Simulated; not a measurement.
# FeClO: the cost of one run

Computed with an electronic-structure code (DFT PBE, scalar-relativistic, plane waves, PAW, unless a step's input says otherwise).

1 further run of the same task is left out (set aside as unsound or not needed).

## Step 1: The system as given

Symmetry: Pmmn, No. 59, orthorhombic system. Conventional cell: a = 3.361 Å, b = 3.786 Å, c = 8.045 Å, α = 90.00°, β = 90.00°, γ = 90.00°. Ti (site symmetry mm2) is surrounded by 4 O at 1.96 to 2.19 Å and 2 Cl at 2.40 Å. Cl (site symmetry mm2) is surrounded by 2 Ti at 2.40 Å. O (site symmetry mm2) has 4 Ti at 1.96 to 2.19 Å as nearest neighbours.

Structure file:

```cif
data_structure
_symmetry_space_group_name_H-M 'Pmmn:1'
_symmetry_Int_Tables_number 59
_cell_length_a 3.3610
_cell_length_b 3.7860
_cell_length_c 8.0450
_cell_angle_alpha 90.000
_cell_angle_beta 90.000
_cell_angle_gamma 90.000
_cell_volume 102.37
loop_
_atom_site_label
_atom_site_type_symbol
_atom_site_symmetry_multiplicity
_atom_site_Wyckoff_symbol
_atom_site_fract_x
_atom_site_fract_y
_atom_site_fract_z
_atom_site_occupancy
Ti1 Ti 2 b 0.00000 0.50000 0.88068 1
Cl1 Cl 2 a 0.50000 0.50000 0.66804 1
O1 O 2 a 0.00000 0.00000 0.94460 1
```

The structure comes from the Crystallography Open Database.

## Step 2: One element swapped, cell strained: Ti → Fe, first probe

What differs from the listed cell: Fe takes all sites of Ti, and lengths are scaled by 0.949 as a first guess of the size; strain xx, yy, zz, yz, xz, xy = -1.2, -1.2, -1.2, +0.0, +0.0, +0.0 %.

input.yaml reads:

```yaml
crystal:
  lattice:
    - [3.1512546636, 0.0, 0.0]
    - [0.0, 3.5497322691, 0.0]
    - [0.0, 0.0, 7.5429466733]
  atoms:
    - { symbol: Fe, position: [0.0, 0.5, 0.88068], spin: 4.0 }
    - { symbol: Fe, position: [0.5, 0.0, 0.11932], spin: 4.0 }
    - { symbol: Cl, position: [0.5, 0.5, 0.66804] }
    - { symbol: Cl, position: [0.0, 0.0, 0.33196] }
    - { symbol: O, position: [0.0, 0.0, 0.9446] }
    - { symbol: O, position: [0.5, 0.5, 0.0554] }
basis:
  ecutwfc: 420
kpoints:
  mp_grid: { grid: [6, 6, 4] }
hamiltonian:
  xc: pbe
scf:
  occupations: { method: gaussian, width: 0.1 }
  lower_state_search: "off"
output:
  forces: true
  stress: true
  eigenvalues: true
  populations: true
magnetization:
  spin_polarized: true
```

Command:

```
$ dft run input.yaml --threads 1 --pin off --max-ram 2560MiB --backend cpu --events-out ev --progress --plain --runs-dir out
```

Q: Estimate wall time and peak memory on 1 thread of an x86-64 CPU, shared host.

About 35 s, with a peak of 0.71 GiB.
